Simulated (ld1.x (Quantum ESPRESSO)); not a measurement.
**Pseudopotential generation for radium: TM, PBE**

Do these settings give a usable potential? It is generated, then checked for transferability, scattering, ghosts and hardness.

The numbers are computed with ld1.x (Quantum ESPRESSO) 7.5 (PBE, scalar-relativistic, spin-unpolarised reference atom).

### Step 1. The atom and the settings

The settings as typed:

- element: radium (Ra, Z = 88)
- type: norm-conserving Troullier–Martins (Kleinman–Bylander form)
- frozen core: [Rn]
- valence charge: 2
- reference configuration: 6d0 7s1.75 7p0.25
- partial waves: 7s (bound): rc 3.40 bohr; 7p (bound): rc 4.05 bohr; 6d (bound, empty): rc 4.20 bohr
- local potential: all-electron potential smoothed inside 4.15 bohr (lloc = -1)
- core correction: a·sin(br)/r model core, default radius (core density twice the valence density)

### Step 2. Generating the potential

The input, Ra.in:

```
 &input
   title='Ra', zed=88., rel=1, dft='PBE', iswitch=3,
   config='[Rn] 6d0 7s1.75 7p0.25',
   nld=3, rlderiv=4.55, eminld=-2.0, emaxld=5.0, deld=0.02
 /
 &inputp
   pseudotype=2, tm=.true., lloc=-1, rcloc=4.15,
   nlcc=.true.,
   file_pseudopw='Ra.UPF', file_wfcaegen='ae.wfc', file_wfcncgen='nc.wfc', file_beta='beta', file_chi='chi'
 /
3
7S  1  0   1.75   0.00  3.40  3.40  0.0
7P  2  1   0.25   0.00  4.05  4.05  0.0
6D  3  2   0.00   0.00  4.20  4.20  0.0
 &test
   configts(1)='6d0 7s1.75 7p0.25'
 /
```

Launch:

```
$ ld1.x < Ra.in > Ra.out
```

Output in Ra.out (without the banner and most projector matrices):

```text
     Program LD1 v.7.5
     --------------------------- All-electron run ----------------------------

     Ra
     scalar relativistic calculation

     atomic number is 88.00
     dft =PBE   lsd =0 sic =0 latt =0  beta=0.20 tr2=1.0E-14
     Exchange-correlation= PBE
                           (   1   4   3   4   0   0   0)
     mesh =1287 r(mesh) =  99.25211 a.u. xmin = -7.00 dx = 0.01250
     1 Ry =  13.60569312 eV, c = 137.03599908

     n l     nl                  e(Ry)          e(Ha)          e(eV)
     1 0     1S 1( 2.00)     -7661.8270     -3830.9135   -104244.4671
     2 0     2S 1( 2.00)     -1408.0718      -704.0359    -19157.7931
     2 1     2P 1( 6.00)     -1185.7983      -592.8991    -16133.6071
     3 0     3S 1( 2.00)      -349.2978      -174.6489     -4752.4382
     3 1     3P 1( 6.00)      -286.8865      -143.4433     -3903.2898
     4 0     4S 1( 2.00)       -85.7191       -42.8596     -1166.2679
     4 1     4P 1( 6.00)       -65.3089       -32.6545      -888.5730
     3 2     3D 1(10.00)      -229.1753      -114.5877     -3118.0894
     5 0     5S 1( 2.00)       -17.8468        -8.9234      -242.8182
     5 1     5P 1( 6.00)       -11.7586        -5.8793      -159.9839
     4 2     4D 1(10.00)       -43.5607       -21.7803      -592.6735
     6 0     6S 1( 2.00)        -2.5965        -1.2983       -35.3274
     5 2     5D 1(10.00)        -5.1130        -2.5565       -69.5656
     4 3     4F 1(14.00)       -20.0555       -10.0278      -272.8695
     6 1     6P 1( 6.00)        -1.2443        -0.6222       -16.9297
     6 2     6D 1( 0.00)        -0.1138        -0.0569        -1.5483
     7 0     7S 1( 1.75)        -0.2560        -0.1280        -3.4825
     7 1     7P 1( 0.25)        -0.0865        -0.0432        -1.1765

     final scf error:  6.8E-15 reached in  35 iterations

     Etot =  -49948.587658 Ry,  -24974.293829 Ha, -679585.155595 eV

     Ekin =   57794.636730 Ry,   28897.318365 Ha,  786336.091501 eV
     Encl = -125672.610453 Ry,  -62836.305227 Ha,-1709862.971795 eV
     Eh   =   18801.899380 Ry,    9400.949690 Ha,  255812.873095 eV
     Exc  =    -872.513314 Ry,    -436.256657 Ha,  -11871.148395 eV

     normalization and overlap integrals

     s(1S/1S) =  1.000000  <r> =   0.0145  <r2> =    0.0003  r(max) =   0.0087
     s(2S/2S) =  1.000000  <r> =   0.0612  <r2> =    0.0044  r(max) =   0.0516
     s(2P/2P) =  1.000000  <r> =   0.0564  <r2> =    0.0039  r(max) =   0.0438
     s(3S/3S) =  1.000000  <r> =   0.1578  <r2> =    0.0285  r(max) =   0.1455
     s(3P/3P) =  1.000000  <r> =   0.1611  <r2> =    0.0301  r(max) =   0.1474
     s(4S/4S) =  1.000000  <r> =   0.3438  <r2> =    0.1333  r(max) =   0.3239
     s(4P/4P) =  1.000000  <r> =   0.3687  <r2> =    0.1543  r(max) =   0.3448
     s(3D/3D) =  1.000000  <r> =   0.1463  <r2> =    0.0250  r(max) =   0.1207
     s(5S/5S) =  1.000000  <r> =   0.7314  <r2> =    0.5980  r(max) =   0.6857
     s(5P/5P) =  1.000000  <r> =   0.8256  <r2> =    0.7652  r(max) =   0.7673
     s(4D/4D) =  1.000000  <r> =   0.3842  <r2> =    0.1700  r(max) =   0.3491
     s(6S/6S) =  1.000000  <r> =   1.6736  <r2> =    3.1333  r(max) =   1.5260
     s(5D/5D) =  1.000000  <r> =   0.9957  <r2> =    1.1296  r(max) =   0.8804
     s(4F/4F) =  1.000000  <r> =   0.3877  <r2> =    0.1772  r(max) =   0.3081
     s(6P/6P) =  1.000000  <r> =   2.0932  <r2> =    4.9473  r(max) =   1.8407
     s(6D/6D) =  1.000000  <r> =   4.2209  <r2> =   21.6542  r(max) =   2.9972
     s(7S/7S) =  1.000000  <r> =   4.7108  <r2> =   25.0774  r(max) =   4.0457
     s(7P/7P) =  1.000000  <r> =   6.8810  <r2> =   54.0866  r(max) =   5.7412

     ------------------------ End of All-electron run ------------------------

     --------------------- Generating NC pseudopotential ---------------------

      Generating local potential from pseudized AE potential:
      Matching radius rcloc =   4.1500

      Local pseudo, rcloc= 4.148 Estimated cut-off energy=     3.68 Ry

      Computing core charge for nlcc:

       r > 3.27 : true rho core
       r < 3.27 : rho core = a sin(br)/r    a=   0.62  b=   0.84

      Integrated core pseudo-charge :   2.98

      Wfc   7S  rcut= 3.396  Using Troullier-Martins method

      Wfc   7P  rcut= 4.046  Using Troullier-Martins method

      Wfc   6D  rcut= 4.148  Using Troullier-Martins method

     ------------------- End of pseudopotential generation -------------------

     [... the all-electron block is printed once more ...]


     Computing logarithmic derivative in   4.55594
     Computing logarithmic derivative in   4.55594
     Computing the partial wave expansion
     R is outside the sphere for l=    0 j= 0.00
     R is outside the sphere for l=    1 j= 0.00
     R is outside the sphere for l=    2 j= 0.00

     ---------------------- Testing the pseudopotential ----------------------

     Ra
     scalar relativistic calculation

     atomic number is 88.00   valence charge is  2.00
     dft =PBE   lsd =0 sic =0 latt =0  beta=0.20 tr2=1.0E-14
     mesh =1287 r(mesh) =  99.25211 xmin = -7.00 dx = 0.01250

     n l     nl             e AE (Ry)        e PS (Ry)    De AE-PS (Ry)
     3 2     6D   1( 0.00)       -0.11380       -0.11380       -0.00000
     1 0     7S   1( 1.75)       -0.25596       -0.25596       -0.00000
     2 1     7P   1( 0.25)       -0.08647       -0.08647       -0.00000

     eps = 1.8E-15  iter =  3

     Etot =  -49948.587658 Ry,  -24974.293829 Ha, -679585.155595 eV
     Etotps =    -2.502971 Ry,      -1.251486 Ha,     -34.054660 eV

     Ekin =       0.256200 Ry,       0.128100 Ha,       3.485785 eV
     Encl =      -1.456173 Ry,      -0.728087 Ha,     -19.812248 eV
     Ehrt =       0.725374 Ry,       0.362687 Ha,       9.869223 eV
     Ecxc =      -1.960289 Ry,      -0.980145 Ha,     -26.671092 eV
     (Ecc =      -1.393148 Ry,      -0.696574 Ha,     -18.954747 eV)
     Epseu=      -0.068084 Ry,      -0.034042 Ha,      -0.926327 eV

     ---------------------- End of pseudopotential test ----------------------
```

It took 2.3 s on 1 thread of Intel Xeon 6975P-C, shared host. This counts the later configuration tests of the new file too.

All-electron and pseudo partial waves u(r) = r·R(r), from the program's wave files:

```csv
r (bohr),6d AE,6d PS,7s AE,7s PS
0.210,0.0744,0.0011,-0.0649,0.0176
0.420,0.0341,0.0086,0.0480,0.0353
0.630,-0.1717,0.0276,0.1509,0.0529
0.840,-0.2035,0.0610,-0.0044,0.0706
1.050,-0.1105,0.1090,-0.1725,0.0886
1.260,0.0246,0.1689,-0.2488,0.1073
1.470,0.1568,0.2355,-0.2348,0.1274
1.680,0.2684,0.3029,-0.1608,0.1503
1.890,0.3551,0.3652,-0.0569,0.1774
2.100,0.4181,0.4178,0.0554,0.2104
2.310,0.4610,0.4580,0.1625,0.2506
2.520,0.4878,0.4854,0.2573,0.2981
2.730,0.5022,0.5011,0.3367,0.3506
2.940,0.5074,0.5072,0.4002,0.4030
3.150,0.5059,0.5061,0.4489,0.4491
3.360,0.4997,0.4998,0.4842,0.4842
3.570,0.4901,0.4902,0.5080,0.5080
3.780,0.4782,0.4782,0.5219,0.5219
3.990,0.4647,0.4647,0.5278,0.5278
4.200,0.4500,0.4500,0.5269,0.5269
4.410,0.4345,0.4345,0.5203,0.5203
4.620,0.4182,0.4182,0.5090,0.5090
4.830,0.4015,0.4015,0.4941,0.4941
5.040,0.3843,0.3843,0.4762,0.4762
5.250,0.3671,0.3671,0.4561,0.4561
5.460,0.3497,0.3497,0.4344,0.4344
```

[end of part 1 of 2]
